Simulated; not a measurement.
# In2P3: a trial structure relaxed, part 2 of 3

Aim: relax In2P3 from this start, tetradymite type (R-3m, No. 166), and see where it ends.

DFT PBE, scalar-relativistic, plane waves, PAW.

## (3) Coarse relaxation (candidate A)

Contents of input.yaml:

```yaml
crystal:
  lattice:
    - [1.8493078478, 1.0676983837, 8.5724799461]
    - [-1.8493078478, 1.0676983837, 8.5724799461]
    - [0.0, -2.1353967674, 8.5724799461]
  atoms:
    - { symbol: In, position: [0.4, 0.4, 0.4] }
    - { symbol: In, position: [0.6, 0.6, 0.6] }
    - { symbol: P, position: [0.0, 0.0, 0.0] }
    - { symbol: P, position: [0.2095, 0.2095, 0.2095] }
    - { symbol: P, position: [0.7905, 0.7905, 0.7905] }
basis:
  ecutwfc: 420
kpoints:
  mp_grid: { grid: [6, 6, 6] }
hamiltonian:
  xc: pbe
scf:
  occupations: { method: gaussian, width: 0.1 }
  lower_state_search: "off"
output:
  forces: true
  stress: true
  eigenvalues: true
relax:
  adjacent_minimum: "off"
  f_tol: 0.04
  max_steps: 70
  cell: { stress_tol: 0.4 }
```

Run with:

```bash
> dft run input.yaml --threads 1 --pin off --max-ram 2560MiB --backend cpu --events-out ev --progress --plain --runs-dir out
```

The program printed:

```text
Warning: RAYON_NUM_THREADS=1 ignored (pool sized by the plan → 1); use --threads N
basis.fft_grid_basis auto: the FFT boxes are laid along the combinations [[1, 0, -1], [0, 1, -1], [0, 0, 1]] of the cell's own vectors, 3.699, 3.699 and 8.834 Å long. The dense box has 25×25×60 points. Along the cell's own vectors, as sized, it would have 60×60×60, 5.76 times as many. Of the 12 symmetry operations that the crystal satisfies within crystal.symmetry.tolerance (time reversal apart; of a slab, those that keep its plane) the dense box along the cell's own vectors carries 12, and the one as laid loses 8 of those. basis.fft_grid_basis: typed keeps the cell's own vectors: state it where this run's energies or levels are differenced outside the engine with another run's, or held beside a run that keeps those vectors.
Engine: dft, x86_64-unknown-linux-gnu
Pseudopotentials: kind: paw
Pseudopotential: In, paw, valence charge 13, recommended cutoff 420 eV (normal), In.paw
Pseudopotential: P, paw, valence charge 5, recommended cutoff 420 eV (normal), P.paw
Functional definition: PBE
  parameter kappa = 0.804
  parameter beta = 0.06672455060314922
  exchange = pbe_x(kappa = kappa, mu = beta*pi^2/3)
  correlation = pbe_c(beta = beta)
Crystal: 5 atoms, lattice volume = 101.558 Å³
Basis set: ecut = 420 eV, 1967 PW (Γ), FFT grids on a1−a3, a2−a3, a3, exchange–correlation on 50×50×120 points (8 copies of the dense FFT grid, shifted against one another)
Bands: 26, of which v1, the nominal top of the filled ones, is band 21 counted from 1 (20 counted from 0)
Symmetry: 12 space group operations
Space group: R-3m (ITA 166), of the structure as read, at distance tolerance 4.7e-5 Å
k-points: 32 of 216
Non-local potential: In, projectors of the file, l = 0: 2, l = 1: 2, l = 2: 2, l = 3: 2
Non-local potential: P, projectors of the file, l = 0: 2, l = 1: 2, l = 2: 2
PAW form: soft (Blöchl's): semilocal exchange-correlation on the pseudo side does not see the compensation charge
PAW one-centre angular grid: In, 590 points (default); XC on 64 Gauss nodes
PAW one-centre angular grid: P, 110 points (default); XC on 64 Gauss nodes
Initial density: superposition of atomic densities (neutral atoms: chi_scale 0, normalization atom), corrected by the library's trained network
Initial wavefunctions: pseudopotential atomic-orbital guess
Functional: x = pbe(κ = 0.804, μ = 0.2195149727645171), c = pbe(β = 0.06672455060314922)
SCF iter   1: F=—  HF=-13460.894257 eV  |F-HF|=—  |Δ(HF+E_count)|=         —  Δρ=3.39e-3  dr2=4.46e-2  ethr=1.77e-3  ⟨swp⟩=8.0  Hψ=4509  notcnv=0
preconditioner: auto → Kerker (q_TF=auto, 2.346 Å⁻¹)  [metal: Δε(μ)=0.064 eV  Ē_g=12.530 eV  σ=0.100 eV  W_gap=0.35  n_scr=30 (ndim 8)  ℏωp=23.6 eV  f_vac=0.000  D(μ)=2.36/eV (n_scr^D=16)]
SCF iter   2: F=—  HF=-13460.887059 eV  |F-HF|=—  |Δ(HF+E_count)|=   7.20e-3  Δρ=2.09e-3  dr2=1.84e-2  ethr=1.09e-4  ⟨swp⟩=1.8  Hψ=1181  notcnv=0  defer=1
SCF iter   3: F=—  HF=-13460.884971 eV  |F-HF|=—  |Δ(HF+E_count)|=   2.09e-3  Δρ=7.78e-4  dr2=6.28e-4  ethr=4.49e-5  ⟨swp⟩=2.5  Hψ=1015  notcnv=0  defer=1
SCF iter   4: F=—  HF=-13460.884810 eV  |F-HF|=—  |Δ(HF+E_count)|=   1.61e-4  Δρ=3.35e-4  dr2=1.24e-4  ethr=1.53e-6  ⟨swp⟩=2.6  Hψ=1435  notcnv=0  defer=1
SCF iter   5: F=—  HF=-13460.884798 eV  |F-HF|=—  |Δ(HF+E_count)|=   1.14e-5  Δρ=1.44e-4  dr2=2.25e-5  ethr=3.02e-7  ⟨swp⟩=2.0  Hψ=1464  notcnv=0  defer=1
SCF iter   6: F=—  HF=-13460.884792 eV  |F-HF|=—  |Δ(HF+E_count)|=   6.68e-6  Δρ=4.60e-5  dr2=3.20e-6  ethr=5.49e-8  ⟨swp⟩=2.3  Hψ=1493  notcnv=0  defer=1
SCF iter   7: F=—  HF=-13460.884791 eV  |F-HF|=—  |Δ(HF+E_count)|=   4.62e-7  Δρ=1.28e-5  dr2=3.03e-7  ethr=7.80e-9  ⟨swp⟩=2.7  Hψ=1457  notcnv=0  defer=1
SCF iter   8: F=-13460.884791 eV  HF=-13460.884791 eV  |F-HF|=7.75e-9  |Δ(HF+E_count)|=   4.42e-8  Δρ=2.60e-6  dr2=1.46e-8  ethr=2.44e-10  ⟨swp⟩=9.9  Hψ=4319  notcnv=0
SCF 1 converged in 8 iterations: F = -13460.884791 eV  dr2 = 1.46e-8
relax step   1: F+E_penalty+E_count = -13460.88479130 eV  Δ(F+E_penalty+E_count) = +0.000e0 eV  max|allowed force component| = 1.420e0 eV/Å  Δτ_max = 0.0000 Å  P = +4.132 GPa  Ω = 101.558 Å³  (8 SCF iters, dr2 threshold 1.00e-7 eV, accepted)
Crystal: 5 atoms, lattice volume = 103.436 Å³
Basis set: ecut = 420 eV, 2025 PW (Γ), FFT grids on a1−a3, a2−a3, a3, exchange–correlation on 50×50×120 points (8 copies of the dense FFT grid, shifted against one another)
Initial density: handed on by an earlier stage of this run
Initial wavefunctions: those handed on with the density
iter 1 solved again at ethr=3.37e-4 eV; its pass at ethr=3.10e-3 eV (dr2=1.38e-1 eV) is discarded
SCF iter   1: F=—  HF=-13461.599466 eV  |F-HF|=—  |Δ(HF+E_count)|=         —  Δρ=8.39e-3  dr2=1.36e-1  ethr=3.37e-4  ⟨swp⟩=1.4  Hψ=5435  notcnv=0
preconditioner: auto → Kerker (q_TF=auto, 2.338 Å⁻¹)  [metal: Δε(μ)=0.029 eV  Ē_g=12.392 eV  σ=0.100 eV  W_gap=0.16  n_scr=30 (ndim 8)  ℏωp=23.4 eV  f_vac=0.000  D(μ)=3.10/eV (n_scr^D=30)]
SCF iter   2: F=—  HF=-13461.588454 eV  |F-HF|=—  |Δ(HF+E_count)|=   1.10e-2  Δρ=5.04e-3  dr2=5.40e-2  ethr=3.31e-4  ⟨swp⟩=1.4  Hψ=853  notcnv=0
SCF iter   3: F=—  HF=-13461.581524 eV  |F-HF|=—  |Δ(HF+E_count)|=   6.93e-3  Δρ=6.84e-4  dr2=7.08e-4  ethr=1.32e-4  ⟨swp⟩=2.0  Hψ=969  notcnv=0
SCF iter   4: F=—  HF=-13461.581542 eV  |F-HF|=—  |Δ(HF+E_count)|=   1.82e-5  Δρ=2.57e-4  dr2=1.04e-4  ethr=1.73e-6  ⟨swp⟩=3.0  Hψ=1655  notcnv=0
SCF iter   5: F=—  HF=-13461.581556 eV  |F-HF|=—  |Δ(HF+E_count)|=   1.38e-5  Δρ=7.19e-5  dr2=1.17e-5  ethr=2.54e-7  ⟨swp⟩=2.8  Hψ=1454  notcnv=0
SCF iter   6: F=—  HF=-13461.581557 eV  |F-HF|=—  |Δ(HF+E_count)|=   1.41e-6  Δρ=2.01e-5  dr2=9.86e-7  ethr=2.84e-8  ⟨swp⟩=2.0  Hψ=1163  notcnv=0
SCF iter   7: F=-13461.581557 eV  HF=-13461.581558 eV  |F-HF|=4.82e-8  |Δ(HF+E_count)|=   8.59e-8  Δρ=6.44e-6  dr2=9.57e-8  ethr=1.22e-9  ⟨swp⟩=8.0  Hψ=3657  notcnv=0
SCF 2 converged in 7 iterations: F = -13461.581557 eV  dr2 = 9.57e-8
relax step   2: F+E_penalty+E_count = -13461.58155747 eV  Δ(F+E_penalty+E_count) = -6.968e-1 eV  max|allowed force component| = 1.513e0 eV/Å  Δτ_max = 0.1946 Å  P = -0.530 GPa  Ω = 103.436 Å³  energy of the carried Pulay correction = -5.166e-4 eV  (7 SCF iters, dr2 threshold 5.00e-7 eV, accepted)
Crystal: 5 atoms, lattice volume = 102.154 Å³
Basis set: ecut = 420 eV, 1983 PW (Γ), FFT grids on a1−a3, a2−a3, a3, exchange–correlation on 50×50×120 points (8 copies of the dense FFT grid, shifted against one another)
iter 1 solved again at ethr=1.05e-3 eV; its pass at ethr=3.10e-3 eV (dr2=4.32e-1 eV) is discarded
SCF iter   1: F=—  HF=-13462.133206 eV  |F-HF|=—  |Δ(HF+E_count)|=         —  Δρ=9.33e-3  dr2=4.25e-1  ethr=1.05e-3  ⟨swp⟩=1.2  Hψ=5202  notcnv=0
preconditioner: auto → Kerker (q_TF=auto, 2.343 Å⁻¹)  [metal: Δε(μ)=0.027 eV  Ē_g=12.441 eV  σ=0.100 eV  W_gap=0.15  n_scr=30 (ndim 8)  ℏωp=23.5 eV  f_vac=0.000  D(μ)=2.81/eV (n_scr^D=22)]
SCF iter   2: F=—  HF=-13462.098504 eV  |F-HF|=—  |Δ(HF+E_count)|=   3.47e-2  Δρ=4.65e-3  dr2=8.47e-2  ethr=1.04e-3  ⟨swp⟩=1.8  Hψ=918  notcnv=0
SCF iter   3: F=—  HF=-13462.089557 eV  |F-HF|=—  |Δ(HF+E_count)|=   8.95e-3  Δρ=1.61e-3  dr2=1.27e-2  ethr=2.07e-4  ⟨swp⟩=1.6  Hψ=903  notcnv=0
SCF iter   4: F=—  HF=-13462.087934 eV  |F-HF|=—  |Δ(HF+E_count)|=   1.62e-3  Δρ=5.22e-4  dr2=3.89e-4  ethr=3.11e-5  ⟨swp⟩=1.9  Hψ=1058  notcnv=0  defer=1
SCF iter   5: F=—  HF=-13462.087962 eV  |F-HF|=—  |Δ(HF+E_count)|=   2.75e-5  Δρ=1.50e-4  dr2=6.41e-5  ethr=9.50e-7  ⟨swp⟩=2.7  Hψ=1482  notcnv=0  defer=1
SCF iter   6: F=—  HF=-13462.087960 eV  |F-HF|=—  |Δ(HF+E_count)|=   2.18e-6  Δρ=4.87e-5  dr2=7.44e-6  ethr=1.56e-7  ⟨swp⟩=2.6  Hψ=1471  notcnv=0  defer=1
SCF iter   7: F=-13462.087961 eV  HF=-13462.087961 eV  |F-HF|=8.15e-8  |Δ(HF+E_count)|=   9.44e-7  Δρ=1.21e-5  dr2=1.97e-7  ethr=1.22e-9  ⟨swp⟩=8.6  Hψ=4602  notcnv=0
SCF 3 converged in 7 iterations: F = -13462.087961 eV  dr2 = 1.97e-7
relax step   3: F+E_penalty+E_count = -13462.08796070 eV  Δ(F+E_penalty+E_count) = -5.064e-1 eV  max|allowed force component| = 1.018e0 eV/Å  Δτ_max = 0.1944 Å  P = -0.574 GPa  Ω = 102.154 Å³  energy of the carried Pulay correction = -1.650e-4 eV  (7 SCF iters, dr2 threshold 5.00e-7 eV, accepted)
Crystal: 5 atoms, lattice volume = 101.339 Å³
iter 1 solved again at ethr=7.20e-4 eV; its pass at ethr=3.10e-3 eV (dr2=2.95e-1 eV) is discarded
SCF iter   1: F=—  HF=-13462.331950 eV  |F-HF|=—  |Δ(HF+E_count)|=         —  Δρ=9.44e-3  dr2=2.88e-1  ethr=7.20e-4  ⟨swp⟩=1.3  Hψ=5288  notcnv=0
preconditioner: auto → Kerker (q_TF=auto, 2.346 Å⁻¹)  [metal: Δε(μ)=0.015 eV  Ē_g=12.472 eV  σ=0.100 eV  W_gap=0.08  n_scr=28 (ndim 8)  ℏωp=23.6 eV  f_vac=0.000  D(μ)=3.13/eV (n_scr^D=28)]
SCF iter   2: F=—  HF=-13462.303560 eV  |F-HF|=—  |Δ(HF+E_count)|=   2.84e-2  Δρ=4.98e-3  dr2=8.80e-2  ethr=7.03e-4  ⟨swp⟩=1.7  Hψ=891  notcnv=0
SCF iter   3: F=—  HF=-13462.293382 eV  |F-HF|=—  |Δ(HF+E_count)|=   1.02e-2  Δρ=9.45e-4  dr2=1.61e-3  ethr=2.15e-4  ⟨swp⟩=2.1  Hψ=1012  notcnv=0
SCF iter   4: F=—  HF=-13462.293170 eV  |F-HF|=—  |Δ(HF+E_count)|=   2.13e-4  Δρ=3.09e-4  dr2=5.36e-4  ethr=3.92e-6  ⟨swp⟩=2.5  Hψ=1550  notcnv=0  defer=2
SCF iter   5: F=—  HF=-13462.293098 eV  |F-HF|=—  |Δ(HF+E_count)|=   7.21e-5  Δρ=1.34e-4  dr2=3.57e-5  ethr=1.31e-6  ⟨swp⟩=1.9  Hψ=994  notcnv=0  defer=2
SCF iter   6: F=—  HF=-13462.293099 eV  |F-HF|=—  |Δ(HF+E_count)|=   1.24e-6  Δρ=3.64e-5  dr2=1.59e-6  ethr=8.71e-8  ⟨swp⟩=2.5  Hψ=1205  notcnv=0  defer=2
SCF iter   7: F=-13462.293099 eV  HF=-13462.293100 eV  |F-HF|=2.10e-7  |Δ(HF+E_count)|=   8.08e-7  Δρ=1.18e-5  dr2=3.69e-7  ethr=1.22e-9  ⟨swp⟩=9.6  Hψ=4333  notcnv=0
SCF 4 converged in 7 iterations: F = -13462.293099 eV  dr2 = 3.69e-7
relax step   4: F+E_penalty+E_count = -13462.29309939 eV  Δ(F+E_penalty+E_count) = -2.051e-1 eV  max|allowed force component| = 5.770e-1 eV/Å  Δτ_max = 0.1948 Å  P = +0.643 GPa  Ω = 101.339 Å³  energy of the carried Pulay correction = +6.107e-5 eV  (7 SCF iters, dr2 threshold 5.00e-7 eV, accepted)
Crystal: 5 atoms, lattice volume = 101.275 Å³
Basis set: ecut = 420 eV, 1971 PW (Γ), FFT grids on a1−a3, a2−a3, a3, exchange–correlation on 50×50×120 points (8 copies of the dense FFT grid, shifted against one another)
iter 1 solved again at ethr=1.16e-4 eV; its pass at ethr=3.10e-3 eV (dr2=4.75e-2 eV) is discarded
SCF iter   1: F=—  HF=-13462.385935 eV  |F-HF|=—  |Δ(HF+E_count)|=         —  Δρ=5.27e-3  dr2=4.71e-2  ethr=1.16e-4  ⟨swp⟩=1.8  Hψ=5626  notcnv=0
preconditioner: auto → Kerker (q_TF=auto, 2.347 Å⁻¹)  [metal: Δε(μ)=0.061 eV  Ē_g=12.471 eV  σ=0.100 eV  W_gap=0.33  n_scr=30 (ndim 8)  ℏωp=23.6 eV  f_vac=0.000  D(μ)=2.46/eV (n_scr^D=16)]
SCF iter   2: F=—  HF=-13462.380503 eV  |F-HF|=—  |Δ(HF+E_count)|=   5.43e-3  Δρ=2.69e-3  dr2=1.24e-2  ethr=1.15e-4  ⟨swp⟩=1.3  Hψ=843  notcnv=0
SCF iter   3: F=—  HF=-13462.379322 eV  |F-HF|=—  |Δ(HF+E_count)|=   1.18e-3  Δρ=4.61e-4  dr2=2.86e-4  ethr=3.02e-5  ⟨swp⟩=2.1  Hψ=953  notcnv=0
SCF iter   4: F=—  HF=-13462.379331 eV  |F-HF|=—  |Δ(HF+E_count)|=   8.92e-6  Δρ=1.14e-4  dr2=4.86e-5  ethr=6.97e-7  ⟨swp⟩=2.8  Hψ=1502  notcnv=0
SCF iter   5: F=—  HF=-13462.379328 eV  |F-HF|=—  |Δ(HF+E_count)|=   2.58e-6  Δρ=4.57e-5  dr2=5.24e-6  ethr=1.18e-7  ⟨swp⟩=2.3  Hψ=1179  notcnv=0
SCF iter   6: F=—  HF=-13462.379328 eV  |F-HF|=—  |Δ(HF+E_count)|=   2.83e-8  Δρ=1.41e-5  dr2=6.69e-7  ethr=1.28e-8  ⟨swp⟩=2.7  Hψ=1409  notcnv=0
SCF iter   7: F=-13462.379328 eV  HF=-13462.379328 eV  |F-HF|=1.17e-8  |Δ(HF+E_count)|=   2.89e-8  Δρ=4.03e-6  dr2=3.06e-8  ethr=1.22e-9  ⟨swp⟩=7.5  Hψ=3601  notcnv=0
SCF 5 converged in 7 iterations: F = -13462.379328 eV  dr2 = 3.06e-8
relax step   5: F+E_penalty+E_count = -13462.37932810 eV  Δ(F+E_penalty+E_count) = -8.623e-2 eV  max|allowed force component| = 1.483e-1 eV/Å  Δτ_max = 0.0926 Å  P = +1.293 GPa  Ω = 101.275 Å³  energy of the carried Pulay correction = +7.878e-5 eV  (7 SCF iters, dr2 threshold 5.00e-7 eV, accepted)
Crystal: 5 atoms, lattice volume = 103.507 Å³
Basis set: ecut = 420 eV, 2001 PW (Γ), FFT grids on a1−a3, a2−a3, a3, exchange–correlation on 50×50×120 points (8 copies of the dense FFT grid, shifted against one another)
iter 1 solved again at ethr=3.18e-6 eV; its pass at ethr=3.10e-3 eV (dr2=1.30e-3 eV) is discarded
SCF iter   1: F=—  HF=-13462.395517 eV  |F-HF|=—  |Δ(HF+E_count)|=         —  Δρ=1.15e-3  dr2=1.29e-3  ethr=3.18e-6  ⟨swp⟩=3.0  Hψ=5697  notcnv=0
preconditioner: auto → Kerker (q_TF=auto, 2.338 Å⁻¹)  [metal: Δε(μ)=0.016 eV  Ē_g=12.365 eV  σ=0.100 eV  W_gap=0.09  n_scr=30 (ndim 8)  ℏωp=23.4 eV  f_vac=0.000  D(μ)=2.68/eV (n_scr^D=22)]
SCF iter   2: F=—  HF=-13462.395406 eV  |F-HF|=—  |Δ(HF+E_count)|=   1.12e-4  Δρ=6.59e-4  dr2=5.00e-4  ethr=3.15e-6  ⟨swp⟩=1.4  Hψ=865  notcnv=0
SCF iter   3: F=—  HF=-13462.395398 eV  |F-HF|=—  |Δ(HF+E_count)|=   7.62e-6  Δρ=1.48e-4  dr2=5.75e-5  ethr=1.22e-6  ⟨swp⟩=2.2  Hψ=1042  notcnv=0
SCF iter   4: F=—  HF=-13462.395397 eV  |F-HF|=—  |Δ(HF+E_count)|=   7.77e-7  Δρ=5.18e-5  dr2=7.50e-6  ethr=1.40e-7  ⟨swp⟩=2.1  Hψ=1094  notcnv=0
SCF iter   5: F=-13462.395397 eV  HF=-13462.395397 eV  |F-HF|=2.39e-7  |Δ(HF+E_count)|=   1.13e-7  Δρ=1.57e-5  dr2=4.75e-7  ethr=1.22e-9  ⟨swp⟩=6.2  Hψ=4553  notcnv=0
SCF 6 converged in 5 iterations: F = -13462.395397 eV  dr2 = 4.75e-7
relax step   6: F+E_penalty+E_count = -13462.39539695 eV  Δ(F+E_penalty+E_count) = -1.607e-2 eV  max|allowed force component| = 1.504e-2 eV/Å  Δτ_max = 0.0147 Å  P = -0.158 GPa  Ω = 103.507 Å³  energy of the carried Pulay correction = -5.361e-4 eV  (5 SCF iters, dr2 threshold 5.00e-7 eV, accepted)
Basis set: ecut = 420 eV, 2001 PW (Γ), FFT grids on a1−a3, a2−a3, a3, exchange–correlation on 54×54×120 points (8 copies of the dense FFT grid, shifted against one another)
Initial wavefunctions: pseudopotential atomic-orbital guess (no wavefunctions were taken with the density)
iter 1 solved again at ethr=1.20e-6 eV; its pass at ethr=3.10e-3 eV (dr2=4.92e-4 eV) is discarded
SCF iter   1: F=—  HF=-13462.396441 eV  |F-HF|=—  |Δ(HF+E_count)|=         —  Δρ=8.83e-5  dr2=1.50e-6  ethr=1.20e-6  ⟨swp⟩=3.1  Hψ=6434  notcnv=0
eigensolver tolerance schedule: the retry pair's looser diagonalisation over-reported the residual by 327.54 of it (diagonalisation noise at 0.15 of the residual, at the tolerance the schedule requests for it); recorded, not acted on — ethr = c·dr2/N_el stays at c = 1.0e-1
preconditioner: auto → Kerker (q_TF=auto, 2.338 Å⁻¹)  [metal: Δε(μ)=0.015 eV  Ē_g=12.362 eV  σ=0.100 eV  W_gap=0.08  n_scr=30 (ndim 8)  ℏωp=23.4 eV  f_vac=0.000  D(μ)=2.68/eV (n_scr^D=22)]
SCF iter   2: F=—  HF=-13462.396450 eV  |F-HF|=—  |Δ(HF+E_count)|=   8.95e-6  Δρ=4.71e-5  dr2=5.50e-7  ethr=3.65e-9  ⟨swp⟩=2.4  Hψ=1496  notcnv=0
SCF iter   3: F=—  HF=-13462.396452 eV  |F-HF|=—  |Δ(HF+E_count)|=   1.55e-6  Δρ=5.99e-6  dr2=8.28e-8  ethr=1.34e-9  ⟨swp⟩=2.1  Hψ=1303  notcnv=0
SCF iter   4: F=—  HF=-13462.396452 eV  |F-HF|=—  |Δ(HF+E_count)|=   2.90e-9  Δρ=2.70e-6  dr2=2.38e-8  ethr=2.02e-10  ⟨swp⟩=2.3  Hψ=1423  notcnv=0
SCF iter   5: F=-13462.396452 eV  HF=-13462.396452 eV  |F-HF|=4.78e-10  |Δ(HF+E_count)|=   1.09e-9  Δρ=7.43e-7  dr2=7.63e-10  ethr=7.80e-12  ⟨swp⟩=5.8  Hψ=4255  notcnv=0
SCF 7 converged in 5 iterations: F = -13462.396452 eV  dr2 = 7.63e-10
relax step   7: F+E_penalty+E_count = -13462.39645195 eV  Δ(F+E_penalty+E_count) = -1.055e-3 eV  max|allowed force component| = 1.505e-2 eV/Å  Δτ_max = 0.0000 Å  P = -0.153 GPa  Ω = 103.507 Å³  stress off target by 2.41e-1 GPa  SCF on the basis re-selected at this cell (its energy is not comparable with the rows above)  (5 SCF iters)
basis re-selected at this cell: Δ(F+E_penalty+E_count) = -1.055e-3 eV, ΔP = +0.005 GPa vs the last step (what re-selecting the basis moved, of the pressure what is left beyond the Pulay correction that the steps carried, after the strain that the cell walked since its last selection, with what the two solves' SCF thresholds leave and, on support functions, any second-order correction that the steps lacked; it is no measure of the basis error at this ecutwfc). The dense FFT grid was sized anew with the basis: this SCF ran on 27×27×60 points, the steps before it on 25×25×60, so part of this shift can come from that change (see relax.cell in the input reference). This SCF's stress stands 2.41e-1 GPa from its target on what of the cell is left free (relax.cell.stress_tol is 4.00e-1 GPa) and its largest allowed force component is 1.50e-2 eV/Å (relax.f_tol is 4.00e-2 eV/Å): within both
SCF converged after 5 iterations
Free energy (F): -13462.396452 eV
Harris-Foulkes:  -13462.396452 eV  (|F-HF|=4.78e-10)
Internal energy: -13462.383061 eV  (E = F + TS)
E sigma→0 (E₀):  -13462.389757 eV
Entropy (-TS):   -0.013390 eV (-2.678 meV/atom)
Fermi energy:    9.214020 eV
--- Per-component energies (eV) ---
  E_band       = -19.014565
  E_kinetic    = 691.153023
  E_local      = -2581.886364  (includes V_loc(G=0)·N_el)
  E_nonlocal   = 835.129521
  E_hartree    = 1021.010523
  E_xc         = -614.272744
  E_vxc        = -379.851018  (∫ρ·V_xc dr)
  E_paw        = -10015.481239  (= ΣΔE_a)
  E_vpaw       = -625.580356  (= ΣTr[D̂ρ^β])
  E_aug_tail   = 0.000061  (compensation charges beyond the density's cutoff)
  E_ewald      = -2798.035843
  E_smearing   = -0.013390  (= −TS)
  E_closure    = -0.000000  (closes the sum)
  Σ components = -13462.396452   (vs F -13462.396452, Δ=0.00e0)
--- Forces (eV/Å), atoms counted from 1 ---
  atom   1  In    -0.00000000    -0.00000000     0.00779567
  atom   2  In     0.00000000     0.00000000    -0.00779567
  atom   3  P      0.00000000     0.00000000     0.00000000
  atom   4  P     -0.00000000    -0.00000000    -0.01504771
  atom   5  P      0.00000000     0.00000000     0.01504771
  max |Σ_I F_I| component: 3.70e-17 eV/Å
--- Stress (GPa, compression-positive) ---
       -0.241334      -0.000000       0.000000
       -0.000000      -0.241334       0.000000
        0.000000       0.000000       0.023054
  P = ⅓ Tr σ = -0.1532 GPa (-1.532 kbar)
--- Band table (eV; the first three rows and the last of 32) ---
  k-point 0: bands = ["-5.1325", "-5.1325", "-5.0915", "-5.0888", "-5.0888", "-5.0685", "-5.0488", "-5.0488", "-4.9934", "-4.9934", "-4.3930", "-2.3871", "0.3065", "4.5488", "5.7208", "6.6733", "6.6733", "8.3862", "8.9709", "8.9709", "10.1078", "10.1078", "11.2371", "12.4361", "13.2035", "13.2035"]
  k-point 1: bands = ["-5.1981", "-5.1143", "-5.1081", "-5.0771", "-5.0710", "-5.0646", "-5.0441", "-5.0350", "-5.0216", "-4.9897", "-4.0745", "-2.0189", "0.5257", "3.7296", "5.6628", "6.0542", "6.1866", "7.5115", "8.5042", "8.5736", "10.0885", "10.5193", "11.1477", "12.3910", "13.5337", "13.9774"]
  k-point 2: bands = ["-5.3198", "-5.1500", "-5.1059", "-5.1043", "-5.0642", "-5.0474", "-5.0159", "-5.0006", "-4.9825", "-4.9742", "-3.1825", "-1.0856", "0.3345", "2.8408", "4.2333", "5.5343", "6.1271", "6.7466", "7.2858", "7.8008", "8.9719", "10.7921", "11.1939", "12.2624", "12.7077", "13.7207"]
  k-point 31: bands = ["-5.1327", "-5.1327", "-5.0934", "-5.0885", "-5.0885", "-5.0587", "-5.0503", "-5.0503", "-4.9921", "-4.9921", "-4.3554", "-2.6108", "1.1348", "2.8282", "6.6742", "6.6742", "7.3255", "8.3711", "9.0243", "9.0243", "9.9526", "9.9526", "10.4523", "12.8599", "13.3216", "13.9328"]
--- Relaxed structure (6 steps of the walk, 6 accepted, 1 SCFs on fresh bases) ---
  F+E_penalty+E_count = -13462.39645195 eV   max|allowed force component| = 1.505e-2 eV/Å   (the final SCF, on the basis selected at the relaxed cell)
  cell:  # Å, volume = 103.5074 Å³
    - [1.918124380368261, 1.1074296273448017, 8.121330741502343]
    - [-1.918124380368261, 1.1074296273448017, 8.121330741502343]
    - [5.308029895582441e-34, -2.214859254689601, 8.121330741502343]
  atoms:
    - { symbol: In, position: [0.39693958256761436, 0.39693958256761436, 0.3969395825676144] }
    - { symbol: In, position: [0.6030604174323855, 0.6030604174323855, 0.6030604174323856] }
    - { symbol: P, position: [-1.3650732824677384e-33, -8.165853164755094e-34, 9.534939259997165e-34] }
    - { symbol: P, position: [0.18910362026187985, 0.18910362026187985, 0.18910362026187988] }
    - { symbol: P, position: [0.8108963797381198, 0.8108963797381198, 0.81089637973812] }
```

It took 51 s on 1 thread of Intel Xeon Platinum 8259CL at 2.50GHz (Skylake/Cascade Lake), shared host; peak memory 0.47 GiB.

The steps of the relaxation:

```csv
step,energy from step 1 (eV/cell),largest force component (eV/Å),pressure (GPa),volume (Å³)
1,0.0000,1.4200,4.13,101.56
2,-0.6968,1.5128,-0.53,103.44
3,-1.2032,1.0184,-0.57,102.15
4,-1.4083,0.5770,0.64,101.34
5,-1.4945,0.1483,1.29,101.27
6,-1.5106,0.0150,-0.16,103.51
7,-1.5117,0.0150,-0.15,103.51
```

Step 1 is the start. Step 7 repeats the geometry before it on a plane-wave basis chosen anew for that cell, so its energy need not be comparable with the rows above.

Lengths and angles in the start's conventional setting:

|  | before | after | change |
| --- | --- | --- | --- |
| a (Å) | 3.699 | 3.836 | +3.7 % |
| b (Å) | 3.699 | 3.836 | +3.7 % |
| c (Å) | 25.717 | 24.364 | -5.3 % |
| volume (Å³/atom) | 20.31 | 20.70 | +1.9 % |
| shortest distance (Å) | 2.593 | 2.470 | -4.7 % |
| space group (0.01 Å) | R-3m | R-3m | same |

The run keeps the 12 symmetry operations of the start, so it could not have lowered the symmetry.

[end of part 2 of 3]
